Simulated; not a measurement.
# BeH2: how the settings move a single-point run

How sensitive is a single-point run of BeH2 to its settings? A reference run comes first, then six runs with altered input. The cell is built on a prototype (fluorite) and needn't be the phase found in nature.

Method: reference: DFT, PBEsol, plane waves, PAW.

2 further runs of the same task are left out: 2 that didn't finish.

## 1. The system as given

The structure is cubic, space group Fm-3m (No. 225). Conventional cell: a = 3.950 Å, b = 3.950 Å, c = 3.950 Å, α = 90.00°, β = 90.00°, γ = 90.00°. Be (site symmetry m-3m) has 8 H at 1.71 Å as nearest neighbours. H (site symmetry -43m) has 4 Be at 1.71 Å as nearest neighbours.

Coordinates:

```cif
data_structure
_symmetry_space_group_name_H-M 'Fm-3m'
_symmetry_Int_Tables_number 225
_cell_length_a 3.9499
_cell_length_b 3.9499
_cell_length_c 3.9499
_cell_angle_alpha 90.000
_cell_angle_beta 90.000
_cell_angle_gamma 90.000
_cell_volume 61.62
loop_
_atom_site_label
_atom_site_type_symbol
_atom_site_symmetry_multiplicity
_atom_site_Wyckoff_symbol
_atom_site_fract_x
_atom_site_fract_y
_atom_site_fract_z
_atom_site_occupancy
Be1 Be 4 a 0.00000 0.00000 0.00000 1
H1 H 8 c 0.25000 0.75000 0.75000 1
```

## 2. Reference

input.yaml

```yaml
crystal:
  lattice:
    - [0.0, 1.9749473532, 1.9749473532]
    - [1.9749473532, 0.0, 1.9749473532]
    - [1.9749473532, 1.9749473532, 0.0]
  atoms:
    - { symbol: Be, position: [0.0, 0.0, 0.0] }
    - { symbol: H, position: [0.25, 0.25, 0.25] }
    - { symbol: H, position: [0.75, 0.75, 0.75] }
kpoints:
  mp_grid: { grid: [8, 8, 8] }
hamiltonian:
  xc: pbesol
scf:
  occupations: { method: fermi_dirac, width: 0.02 }
  n_extra_bands: 4
output:
  forces: true
  stress: true
  eigenvalues: true
```

On the command line:

```
$ dft run input.yaml --threads 4 --pin off --max-ram 3686MiB --backend cpu --events-out ev --progress --plain --runs-dir out
```

Output:

```text
Warning: RAYON_NUM_THREADS=4 ignored (pool sized by the plan → 4); use --threads N
scf.n_extra_bands = 4 over 2 filled bands (N_el = 4.0): the run solves 6 bands
Engine: dft, aarch64-unknown-linux-gnu
Pseudopotentials: kind: paw
Pseudopotential: Be, paw, valence charge 2, recommended cutoff 420 eV (normal), Be.paw
Pseudopotential: H, paw, valence charge 1, recommended cutoff 420 eV (normal), H.paw
Functional definition: PBEsol
  exchange = pbesol_x
  correlation = pbesol_c
Crystal: 3 atoms, lattice volume = 15.406 Å³
Basis set: ecut = 420 eV, 307 PW (Γ), exchange–correlation on 40×40×40 points (8 copies of the dense FFT grid, shifted against one another)
Bands: 6, of which v1, the nominal top of the filled ones, is band 2 counted from 1 (1 counted from 0)
Symmetry: 48 space group operations
Space group: Fm-3m (ITA 225), of the structure as read, at distance tolerance 2.5e-5 Å
k-points: 29 of 512
Non-local potential: Be, projectors of the file, l = 0: 2, l = 1: 2, l = 2: 1
Non-local potential: H, projectors of the file, l = 0: 2, l = 1: 1
PAW form: soft (Blöchl's): semilocal exchange-correlation on the pseudo side does not see the compensation charge
PAW frozen core: Be, regenerated for the run's functional, and the local potential with it (the file was generated under x = pbe(κ = 0.804, μ = 0.2195149727645171), c = pbe(β = 0.06672455060314922))
PAW one-centre angular grid: Be, 110 points (default); XC on 64 Gauss nodes
PAW one-centre angular grid: H, 110 points (default); XC on 64 Gauss nodes
Initial density: superposition of atomic densities (neutral atoms: chi_scale 0, normalization atom), corrected by the library's trained network
Initial wavefunctions: pseudopotential atomic-orbital guess
Functional: x = pbesol(κ = 0.804, μ = 0.12345679012345678), c = pbesol(β = 0.046)
SCF iter   1: F=—  HF=-120.465983 eV  |F-HF|=—  |Δ(HF+E_count)|=         —  Δρ=1.02e-2  dr2=1.09e-2  ethr=1.77e-3  ⟨swp⟩=5.5  Hψ=1550  notcnv=0
preconditioner: auto → none  [insulator: Δε(μ)=0.591 eV  Ē_g=13.941 eV  σ=0.020 eV  W_gap=1.00  n_scr=0 (ndim 8)  ℏωp=18.9 eV  f_vac=0.000  D(μ)=0.00/eV (n_scr^D=0)  ε∞_Penn≈2.8]
SCF iter   2: F=—  HF=-120.464589 eV  |F-HF|=—  |Δ(HF+E_count)|=   1.39e-3  Δρ=4.21e-3  dr2=2.01e-3  ethr=2.71e-4  ⟨swp⟩=1.7  Hψ=425  notcnv=0  defer=3
SCF iter   3: F=—  HF=-120.464330 eV  |F-HF|=—  |Δ(HF+E_count)|=   2.59e-4  Δρ=1.76e-4  dr2=4.11e-6  ethr=5.02e-5  ⟨swp⟩=2.0  Hψ=234  notcnv=0  defer=5
SCF iter   4: F=—  HF=-120.464345 eV  |F-HF|=—  |Δ(HF+E_count)|=   1.45e-5  Δρ=1.79e-5  dr2=3.59e-8  ethr=1.03e-7  ⟨swp⟩=2.0  Hψ=218  notcnv=0  defer=5
iter 5 did not close the SCF: its close was put off for the readings that it lacked (scf_convergence_deferred on its scf_iter line)
SCF iter   5: F=-120.464345 eV  HF=-120.464345 eV  |F-HF|=6.67e-11  |Δ(HF+E_count)|=   2.99e-8  Δρ=2.38e-6  dr2=3.21e-10  ethr=8.97e-10  ⟨swp⟩=2.0  Hψ=221  notcnv=0  defer=5
SCF iter   6: F=-120.464345 eV  HF=-120.464345 eV  |F-HF|=9.95e-14  |Δ(HF+E_count)|=  8.97e-11  Δρ=2.43e-8  dr2=6.38e-14  ethr=8.02e-12  ⟨swp⟩=1.4  Hψ=520  notcnv=0
SCF 1 converged in 6 iterations: F = -120.464345 eV  dr2 = 6.38e-14
SCF converged after 6 iterations
Free energy (F): -120.464345 eV
Harris-Foulkes:  -120.464345 eV  (|F-HF|=9.95e-14)
Internal energy: -120.464345 eV  (E = F + TS)
E sigma→0 (E₀):  -120.464345 eV
Entropy (-TS):   -0.000000 eV (-0.000 meV/atom)
Fermi energy:    6.307777 eV
--- Per-component energies (eV) ---
  E_band       = -2.242246
  E_kinetic    = 47.171251
  E_local      = -16.859822  (includes V_loc(G=0)·N_el)
  E_nonlocal   = 6.784796
  E_hartree    = 3.473762
  E_xc         = -37.330491
  E_vxc        = -43.985512  (∫ρ·V_xc dr)
  E_paw        = -57.900890  (= ΣΔE_a)
  E_vpaw       = -2.298188  (= ΣTr[D̂ρ^β])
  E_aug_tail   = -0.002297  (compensation charges beyond the density's cutoff)
  E_ewald      = -65.810186
  E_core_change = 0.009531  (= ΣΔE_core)
  E_smearing   = -0.000000  (= −TS)
  E_closure    = 0.000000  (closes the sum)
  Σ components = -120.464345   (vs F -120.464345, Δ=0.00e0)
--- Forces (eV/Å), atoms counted from 1 ---
  atom   1  Be    -0.00000000     0.00000000     0.00000000
  atom   2  H      0.00000000    -0.00000000     0.00000000
  atom   3  H      0.00000000    -0.00000000    -0.00000000
  max |Σ_I F_I| component: 4.34e-19 eV/Å
--- Stress (GPa, compression-positive) ---
       -1.085679       0.000000       0.000000
       -0.000000      -1.085679       0.000000
        0.000000       0.000000      -1.085679
  P = ⅓ Tr σ = -1.0857 GPa (-10.857 kbar)
--- Band table (eV; the first three rows and the last of 29) ---
  k-point 0: bands = ["-7.8089", "10.2221", "15.5817", "15.5817", "15.5817", "21.0888"]
  k-point 1: bands = ["-7.4387", "8.8984", "14.2287", "15.0289", "15.0289", "21.9977"]
  k-point 2: bands = ["-6.3275", "5.3205", "14.1631", "14.1631", "14.2672", "20.7628"]
  k-point 28: bands = ["-0.0220", "-0.0220", "5.9692", "7.3135", "18.1313", "18.1313"]
```

Wall time 0.24 s (4 threads of Arm Neoverse V1, shared host); peak memory 0.24 GiB.

## 3. The same system, input altered

input.yaml: that of step 2 with these lines changed.

```diff
@@ -16,2 +16,3 @@
   n_extra_bands: 4
+  max_iter: 80
 output:
@@ -20 +21,4 @@
   eigenvalues: true
+magnetization:
+  spin_polarized: true
+  initial_magnetization: 0.5
```

On the command line:

```
$ dft run input.yaml --threads 4 --pin off --max-ram 3686MiB --backend cpu --events-out ev --progress --plain --runs-dir out
```

Output:

```text
Warning: RAYON_NUM_THREADS=4 ignored (pool sized by the plan → 4); use --threads N
scf.n_extra_bands = 4 over 2 filled bands (N_el = 4.0): the run solves 6 bands
[... 7 set-up lines as earlier in the session ...]
Crystal: 3 atoms, lattice volume = 15.406 Å³
Basis set: ecut = 420 eV, 307 PW (Γ), exchange–correlation on 40×40×40 points (8 copies of the dense FFT grid, shifted against one another)
Bands: 6, of which v1, the nominal top of the filled ones, is band 2 counted from 1 (1 counted from 0)
[... 2 set-up lines as earlier in the session ...]
Magnetic group: BNS 225.116 (UNI 1618), of the structure as read, at distance tolerance 2.5e-5 Å
k-points: 29 of 512
[... 6 set-up lines as earlier in the session ...]
Initial density: superposition of atomic densities (chi_scale 0.1, normalization cell, long waves kept (reshape's long-wave potential 0.00 eV rms))
Starting moments: Σ|m| = 0.5 μB on 3 of 3 sites
[... 2 set-up lines as earlier in the session ...]
SCF iter   1: F=—  HF=-120.257827 eV  |F-HF|=—  |Δ(HF+E_count)|=         —  Δρ=3.28e-2 (↑3.03e-2 ↓3.28e-2)  dr2=4.28e-1  dr2_m=4.31e-4  M=0.500 μB ∫|m|=0.500 μB  β_m=1.00  ethr=3.10e-3  ⟨swp⟩=5.3  Hψ=2996  notcnv=0
preconditioner: auto → none  [insulator: Δε(μ)=0.593 eV  Ē_g=14.473 eV  σ=0.020 eV  W_gap=0.75  n_scr=0 (ndim 8)  ℏωp=18.9 eV  f_vac=0.000  D(μ)=0.63/eV (n_scr^D=0)  ε∞_Penn≈2.7]
SCF iter   2: F=—  HF=-120.481531 eV  |F-HF|=—  |Δ(HF+E_count)|=         —  Δρ=3.14e-2 (↑2.28e-2 ↓3.14e-2)  dr2=2.50e-1  dr2_m=2.51e-2  M=0.098 μB ∫|m|=0.098 μB  β_m=0.30  ethr=3.10e-3  ⟨swp⟩=1.4  Hψ=844  notcnv=0
Mixer restart at iter 2: flushing history
SCF iter   3: F=—  HF=-120.451376 eV  |F-HF|=—  |Δ(HF+E_count)|=   3.02e-2  Δρ=2.06e-2 (↑1.39e-2 ↓2.06e-2)  dr2=9.08e-2  dr2_m=1.49e-2  M=0.076 μB ∫|m|=0.076 μB  β_m=0.30  ethr=3.10e-3  ⟨swp⟩=1.1  Hψ=339  notcnv=0
SCF iter   4: F=—  HF=-120.442818 eV  |F-HF|=—  |Δ(HF+E_count)|=   8.56e-3  Δρ=1.06e-2 (↑1.06e-2 ↓9.55e-3)  dr2=7.37e-4  dr2_m=1.41e-2  M=0.000 μB ∫|m|=0.004 μB  β_m=0.30  ethr=2.27e-3  ⟨swp⟩=2.4  Hψ=552  notcnv=0
SCF iter   5: F=—  HF=-120.453656 eV  |F-HF|=—  |Δ(HF+E_count)|=   1.08e-2  Δρ=7.15e-3 (↑7.15e-3 ↓6.92e-3)  dr2=1.78e-4  dr2_m=6.92e-3  M=0.000 μB ∫|m|=0.003 μB  β_m=0.30  ethr=1.84e-5  ⟨swp⟩=2.1  Hψ=567  notcnv=0  defer=11
SCF iter   6: F=—  HF=-120.459097 eV  |F-HF|=—  |Δ(HF+E_count)|=   5.44e-3  Δρ=4.98e-3 (↑4.85e-3 ↓4.98e-3)  dr2=1.28e-5  dr2_m=3.40e-3  M=0.000 μB ∫|m|=0.002 μB  β_m=0.30  ethr=4.46e-6  ⟨swp⟩=2.4  Hψ=509  notcnv=0  defer=11
SCF iter   7: F=—  HF=-120.461759 eV  |F-HF|=—  |Δ(HF+E_count)|=   2.66e-3  Δρ=3.45e-3 (↑3.45e-3 ↓3.45e-3)  dr2=3.24e-7  dr2_m=1.68e-3  M=0.000 μB ∫|m|=0.002 μB  β_m=0.30  ethr=3.21e-7  ⟨swp⟩=2.3  Hψ=450  notcnv=0  defer=11
Mixer restart at iter 7: flushing history
spin-set hold released at iteration 7 (site moments contracting): the magnetisation degrees of freedom join the quasi-Newton model from the next iteration; the mixer history was flushed
SCF iter   8: F=—  HF=-120.463070 eV  |F-HF|=—  |Δ(HF+E_count)|=   1.31e-3  Δρ=2.42e-3 (↑2.42e-3 ↓2.42e-3)  dr2=1.43e-7  dr2_m=8.29e-4  M=0.000 μB ∫|m|=0.001 μB  β_m=0.65  ethr=8.10e-9  ⟨swp⟩=2.1  Hψ=458  notcnv=0  defer=11
SCF iter   9: F=—  HF=-120.464344 eV  |F-HF|=—  |Δ(HF+E_count)|=   1.27e-3  Δρ=3.54e-5 (↑3.54e-5 ↓3.47e-5)  dr2=1.39e-10  dr2_m=1.74e-7  M=0.000 μB ∫|m|=0.000 μB  β_m=0.82  ethr=3.57e-9  ⟨swp⟩=3.2  Hψ=700  notcnv=0  defer=11
SCF iter  10: F=—  HF=-120.464345 eV  |F-HF|=—  |Δ(HF+E_count)|=   1.08e-6  Δρ=1.15e-5 (↑1.14e-5 ↓1.15e-5)  dr2=5.91e-12  dr2_m=1.86e-8  M=0.000 μB ∫|m|=0.000 μB  β_m=0.91  ethr=3.48e-12  ⟨swp⟩=5.4  Hψ=1772  notcnv=0
SCF iter  11: F=—  HF=-120.464345 eV  |F-HF|=—  |Δ(HF+E_count)|=   4.36e-8  Δρ=6.13e-7 (↑6.13e-7 ↓5.01e-7)  dr2=1.41e-12  dr2_m=4.36e-11  M=-0.000 μB ∫|m|=0.000 μB  β_m=0.96  ethr=1.00e-12  ⟨swp⟩=3.6  Hψ=1085  notcnv=0
SCF iter  12: F=-120.464345 eV  HF=-120.464345 eV  |F-HF|=9.81e-13  |Δ(HF+E_count)|=  1.46e-10  Δρ=6.32e-8 (↑3.65e-8 ↓6.32e-8)  dr2=3.06e-13  dr2_m=2.63e-13  M=-0.000 μB ∫|m|=0.000 μB  ethr=1.00e-12  ⟨swp⟩=2.0  Hψ=625  notcnv=0
SCF 1 converged in 12 iterations: F = -120.464345 eV  dr2 = 3.06e-13
WARN: the starting moments were not kept: the SCF closed with an absolute magnetisation of 2.8e-7 μB, where they sum to 0.5 μB in size (3 sites). That is at most 0.1 of that sum. Measured as dr2_m measures the in/out step, that magnetisation stands 2.3e-14 eV from none, at or under the dr2_threshold of 1.0e-7 eV: it is no larger than a step whose dr2_m would equal this threshold. The system may hold no moment; this SCF shows only that its start led to no more than that. To try another start: raise the starting moments (crystal.atoms[].spin, magnetization.per_species, magnetization.initial_magnetization, or on a non-collinear deck that types none of these the spinor_matrix: blocks that start its atoms; where the total moment is fixed, keep their sum and leave initial_magnetization as it is; typed ones take the place of any that the run laid by itself, positive ones on a crystal's lanthanoids without a Hubbard term where scf.initial_density.shell_occupations: [] is typed) or, if the notice of its spin-set hold's release reads "site moments contracting" or "site moments show no strong build", lengthen the hold (scf.mixing.spin_hold: { on: { confirm: 4 } }). Each may lead to a state that holds a moment. A second SCF, from the converged charge density, with the starting moments and any scf.initial_density.shell_occupations laid on it anew, would have followed, and was not run: the deck does not ask for one (magnetization.retry_lost_moments is false, the default). To let it run, set magnetization.retry_lost_moments: true and run the deck again, where that key's refused combinations let it; where memory then withholds it, that run's warning says so.
SCF converged after 12 iterations
Magnetization: -0.0000 μB (2.0000 up, 2.0000 down)
Absolute magnetization: 0.0000 μB (∫|ρ↑−ρ↓|, with the PAW one-centre terms)
Spin contamination: 0.0000 ħ² per cell (⟨S²⟩ above its minimum at these occupations)
Per-site moments (μB) at R_I (Å): [(-2.4439385108849317e-8, 0.7055212638408158), (6.358833272147753e-8, 0.7055212638408158), (6.358833272920755e-8, 0.7055212638408158)]
Free energy (F): -120.464345 eV
Harris-Foulkes:  -120.464345 eV  (|F-HF|=9.81e-13)
Internal energy: -120.464345 eV  (E = F + TS)
E sigma→0 (E₀):  -120.464345 eV
Entropy (-TS):   -0.000000 eV (-0.000 meV/atom)
Fermi energy:    6.307777 eV
--- Per-component energies (eV) ---
  E_band       = -2.242248
  E_kinetic    = 47.171252
  E_local      = -16.859823  (includes V_loc(G=0)·N_el)
  E_nonlocal   = 6.784796
  E_hartree    = 3.473762
  E_xc         = -37.330491
  E_vxc        = -43.985512  (∫ρ·V_xc dr)
  E_paw        = -57.900890  (= ΣΔE_a)
  E_vpaw       = -2.298188  (= ΣTr[D̂ρ^β])
  E_aug_tail   = -0.002297  (compensation charges beyond the density's cutoff)
  E_ewald      = -65.810186
  E_core_change = 0.009531  (= ΣΔE_core)
  E_smearing   = -0.000000  (= −TS)
  E_closure    = 0.000000  (closes the sum)
  Σ components = -120.464345   (vs F -120.464345, Δ=0.00e0)
--- Forces (eV/Å), atoms counted from 1 ---
  atom   1  Be    -0.00000000     0.00000000     0.00000000
  atom   2  H     -0.00000000     0.00000000    -0.00000000
  atom   3  H      0.00000000     0.00000000    -0.00000000
  max |Σ_I F_I| component: 2.89e-19 eV/Å
--- Stress (GPa, compression-positive) ---
       -1.085677       0.000000       0.000000
        0.000000      -1.085677       0.000000
        0.000000       0.000000      -1.085677
  P = ⅓ Tr σ = -1.0857 GPa (-10.857 kbar)
--- Band table (eV; the first three rows and the last of 58) ---
  k-point 0 ↑: bands = ["-7.8089", "10.2221", "15.5817", "15.5817", "15.5817", "21.0888"]
  k-point 1 ↑: bands = ["-7.4387", "8.8984", "14.2287", "15.0289", "15.0289", "21.9977"]
  k-point 2 ↑: bands = ["-6.3275", "5.3205", "14.1631", "14.1631", "14.2672", "20.7628"]
  k-point 28 ↓: bands = ["-0.0220", "-0.0220", "5.9692", "7.3135", "18.1313", "18.1313"]
```

It took 0.38 s on 4 threads of Arm Neoverse V1, shared host; peak memory 0.23 GiB.

## 4. A look at that input

The program finished normally, with warnings (filled band counts differ across k points, seeded moment not kept). Its log warns: «the starting moments were not kept: the SCF closed with an absolute magnetisation of 2.8e-7 μB, where they sum to 0.5 μB in size (3 sites) ...»

The suspect setting: magnetization.spin_polarized is true; magnetization.initial_magnetization is 0.5. The moment was given up during the SCF, as the warning says. The run ends with a total moment of 0.00 μB.

The way back: delete magnetization.spin_polarized and magnetization.initial_magnetization (the default then holds).

With the changed spin polarisation the energy stays within 0.5 meV/atom: no moment survives, so both runs end on the same non-magnetic state.

## 5. Changing settings: mp_grid.grid [8, 8, 1]

input.yaml: that of step 2 with these lines changed.

```diff
@@ -10,3 +10,3 @@
 kpoints:
-  mp_grid: { grid: [8, 8, 8] }
+  mp_grid: { grid: [8, 8, 1] }
 hamiltonian:
```

On the command line:

```
$ dft run input.yaml --threads 4 --pin off --max-ram 3686MiB --backend cpu --events-out ev --progress --plain --runs-dir out
```

Output:

```text
Warning: crystal.symmetry: narrowed to the stabiliser of the k-point mesh — unitary ops 48 → 8; excluded 40 operations that carry a point of the 8×8×1 mesh (shift [0, 0, 0]) off the mesh (the run samples exactly the mesh kpoints.mp_grid names, as under crystal.symmetry.detect: false, and its converged state has the mesh's symmetry, not the crystal's; ε∞, the Born charges and the force constants of a linear response (`dielectric:` by the response, `phonons.method: dfpt`) are averaged over those of the crystal's operations that the state keeps within a tolerance, where `mesh_tensors`, `unaveraged_element` or `gamma_mean_max_change_ev_ang2` stands beside them; a row that `dielectric.field_direction` solves alone is averaged likewise, with nothing beside; a Γ-centred mesh of equal divisions is mapped onto itself by every operation and keeps the whole group, as does a half-shifted one under kpoints.further_shifts: images)
Warning: RAYON_NUM_THREADS=4 ignored (pool sized by the plan → 4); use --threads N
scf.n_extra_bands = 4 over 2 filled bands (N_el = 4.0): the run solves 6 bands
[... 7 set-up lines as earlier in the session ...]
Crystal: 3 atoms, lattice volume = 15.406 Å³
Basis set: ecut = 420 eV, 307 PW (Γ), exchange–correlation on 40×40×40 points (8 copies of the dense FFT grid, shifted against one another)
Bands: 6, of which v1, the nominal top of the filled ones, is band 2 counted from 1 (1 counted from 0)
Symmetry: 8 space group operations
k-points: 21 of 64
[... 9 set-up lines as earlier in the session ...]
SCF iter   1: F=—  HF=-120.564302 eV  |F-HF|=—  |Δ(HF+E_count)|=         —  Δρ=1.29e-2  dr2=1.63e-2  ethr=1.77e-3  ⟨swp⟩=5.4  Hψ=1114  notcnv=0
preconditioner: auto → none  [insulator: Δε(μ)=0.369 eV  Ē_g=14.696 eV  σ=0.020 eV  W_gap=1.00  n_scr=0 (ndim 8)  ℏωp=18.9 eV  f_vac=0.000  D(μ)=0.00/eV (n_scr^D=0)  ε∞_Penn≈2.7]
SCF iter   2: F=—  HF=-120.567270 eV  |F-HF|=—  |Δ(HF+E_count)|=   2.97e-3  Δρ=6.38e-3  dr2=3.88e-3  ethr=4.07e-4  ⟨swp⟩=1.8  Hψ=311  notcnv=0  defer=2
SCF iter   3: F=—  HF=-120.568195 eV  |F-HF|=—  |Δ(HF+E_count)|=   9.25e-4  Δρ=2.31e-4  dr2=3.47e-6  ethr=9.70e-5  ⟨swp⟩=2.0  Hψ=203  notcnv=0  defer=3
SCF iter   4: F=—  HF=-120.568208 eV  |F-HF|=—  |Δ(HF+E_count)|=   1.36e-5  Δρ=3.81e-5  dr2=8.74e-8  ethr=8.68e-8  ⟨swp⟩=2.2  Hψ=165  notcnv=0  defer=3
iter 5 did not close the SCF: its close was put off for the readings that it lacked (scf_convergence_deferred on its scf_iter line)
SCF iter   5: F=-120.568208 eV  HF=-120.568208 eV  |F-HF|=2.71e-11  |Δ(HF+E_count)|=   7.17e-8  Δρ=2.50e-6  dr2=4.26e-10  ethr=2.18e-9  ⟨swp⟩=1.9  Hψ=150  notcnv=0  defer=3
SCF iter   6: F=-120.568208 eV  HF=-120.568208 eV  |F-HF|=2.42e-13  |Δ(HF+E_count)|=  4.45e-12  Δρ=1.47e-7  dr2=1.97e-12  ethr=1.07e-11  ⟨swp⟩=1.4  Hψ=377  notcnv=0
SCF 1 converged in 6 iterations: F = -120.568208 eV  dr2 = 1.97e-12
SCF converged after 6 iterations
Free energy (F): -120.568208 eV
Harris-Foulkes:  -120.568208 eV  (|F-HF|=2.42e-13)
Internal energy: -120.568207 eV  (E = F + TS)
E sigma→0 (E₀):  -120.568208 eV
Entropy (-TS):   -0.000001 eV (-0.000 meV/atom)
Fermi energy:    7.398317 eV
--- Per-component energies (eV) ---
  E_band       = -2.265977
  E_kinetic    = 46.496518
  E_local      = -16.995484  (includes V_loc(G=0)·N_el)
  E_nonlocal   = 7.568242
  E_hartree    = 3.584952
  E_xc         = -37.374564
  E_vxc        = -44.055167  (∫ρ·V_xc dr)
  E_paw        = -58.044864  (= ΣΔE_a)
  E_vpaw       = -2.447642  (= ΣTr[D̂ρ^β])
  E_aug_tail   = -0.002352  (compensation charges beyond the density's cutoff)
  E_ewald      = -65.810186
  E_core_change = 0.009531  (= ΣΔE_core)
  E_smearing   = -0.000001  (= −TS)
  E_closure    = -0.000000  (closes the sum)
  Σ components = -120.568208   (vs F -120.568208, Δ=0.00e0)
--- Forces (eV/Å), atoms counted from 1 ---
  atom   1  Be    -0.00000000    -0.00000000     0.00000000
  atom   2  H      0.00000000    -0.00000000    -0.09650020
  atom   3  H      0.00000000     0.00000000     0.09650020
  max |Σ_I F_I| component: 1.39e-17 eV/Å
--- Stress (GPa, compression-positive) ---
      -13.210943    -115.924793       0.000000
     -115.924793     -13.210943       0.000000
       -0.000000       0.000000      37.294029
  P = ⅓ Tr σ = 3.6240 GPa (36.240 kbar)
--- Band table (eV; the first three rows and the last of 21) ---
  k-point 0: bands = ["-7.7913", "10.2725", "15.5085", "15.5427", "15.6014", "21.1027"]
  k-point 1: bands = ["-7.4211", "8.9384", "14.2046", "14.9765", "15.0477", "22.0069"]
  k-point 2: bands = ["-6.3099", "5.3442", "14.1190", "14.1808", "14.2679", "20.7719"]
  k-point 20: bands = ["-2.2501", "5.0451", "5.1290", "9.1953", "9.2243", "16.6428"]
```

Wall time 0.22 s (4 threads of Arm Neoverse V1, shared host); peak memory 0.24 GiB.

Changing the k-point mesh moves the energy by -34.6 meV/atom, and the pressure goes from -1.1 to 3.6 GPa and the largest force goes from 0.00 to 0.10 eV/Å. Sampling errors of the energy have no fixed sign.

(Continued in part 2 of 2.)
